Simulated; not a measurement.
**ZrCl2: further runs on a relaxed guess**

Program: an electronic-structure code. Level of theory: DFT PBE, scalar-relativistic, plane waves, PAW. These are calculated values, not measurements.

## Step 1: Starting point

The structure is tetragonal, space group P4/mmm (No. 123). Conventional cell: a = 4.568 Å, b = 4.568 Å, c = 3.171 Å, α = 90.00°, β = 90.00°, γ = 90.00°. Zr (site symmetry 4/mmm) is surrounded by 8 Cl at 2.78 Å and 2 Zr at 3.17 Å. Cl (site symmetry mmm) has 4 Zr at 2.78 Å as nearest neighbours.

Coordinates:

```
CELL_PARAMETERS angstrom
4.56808 0.00000 0.00000
0.00000 4.56808 0.00000
0.00000 0.00000 3.17059
ATOMIC_POSITIONS crystal
Zr 0.00000 0.00000 0.00000
Cl 0.50000 0.00000 0.50000
Cl 0.00000 0.50000 0.50000
```

The cell was relaxed beforehand at this level, from an invented guess; it needn't be the stable form of this composition. At a tolerance of 0.05 Å it has space group P4/mmm (No. 123); it has 22.05 Å³/atom, an uncorrected energy of -1.12 eV/atom over the elements.

## Step 2: Bands, states and charges

The input, input.yaml:

```yaml
crystal:
  lattice:
    - [4.5680776167, 0.0, 0.0]
    - [0.0, 4.5680776167, 0.0]
    - [0.0, 0.0, 3.1705867156]
  atoms:
    - { symbol: Zr, position: [0.0, 0.0, 0.0], spin: 0.65 }
    - { symbol: Cl, position: [0.5, 0.0, 0.5] }
    - { symbol: Cl, position: [0.0, 0.5, 0.5] }
basis:
  ecutwfc: 420
kpoints:
  mp_grid: { grid: [10, 10, 14] }
  band_path:
    path:
      - [[0.0, 0.0, 0.0], [0.0, 0.5, 0.0], [0.5, 0.5, 0.0], [0.0, 0.0, 0.0], [0.0, 0.0, 0.5], [0.0, 0.5, 0.5], [0.5, 0.5, 0.5], [0.0, 0.0, 0.5]]
      - [[0.0, 0.5, 0.0], [0.0, 0.5, 0.5]]
      - [[0.5, 0.5, 0.0], [0.5, 0.5, 0.5]]
    npoints: 14
hamiltonian:
  xc: pbe
scf:
  occupations: { method: gaussian, width: 0.1 }
  n_extra_bands: 7
output:
  forces: true
  stress: true
  eigenvalues: true
  populations: true
  dos: { projected: true, de: 0.02, nscf_kmesh: { grid: [12, 12, 17] } }
  bader: true
magnetization:
  spin_polarized: true
checkpoint:
  read: start.run
  write: ck
  compress: false
  write_wavefunctions: false
  write_every: 100000
```

Started as:

```sh
> dft run input.yaml --threads 1 --pin off --max-ram 2048MiB --backend cpu --events-out ev --progress --plain --runs-dir out
```

What time and memory should one allow on 1 thread of Arm Neoverse V2, shared host?

About 51 s, with a peak of 0.56 GiB.
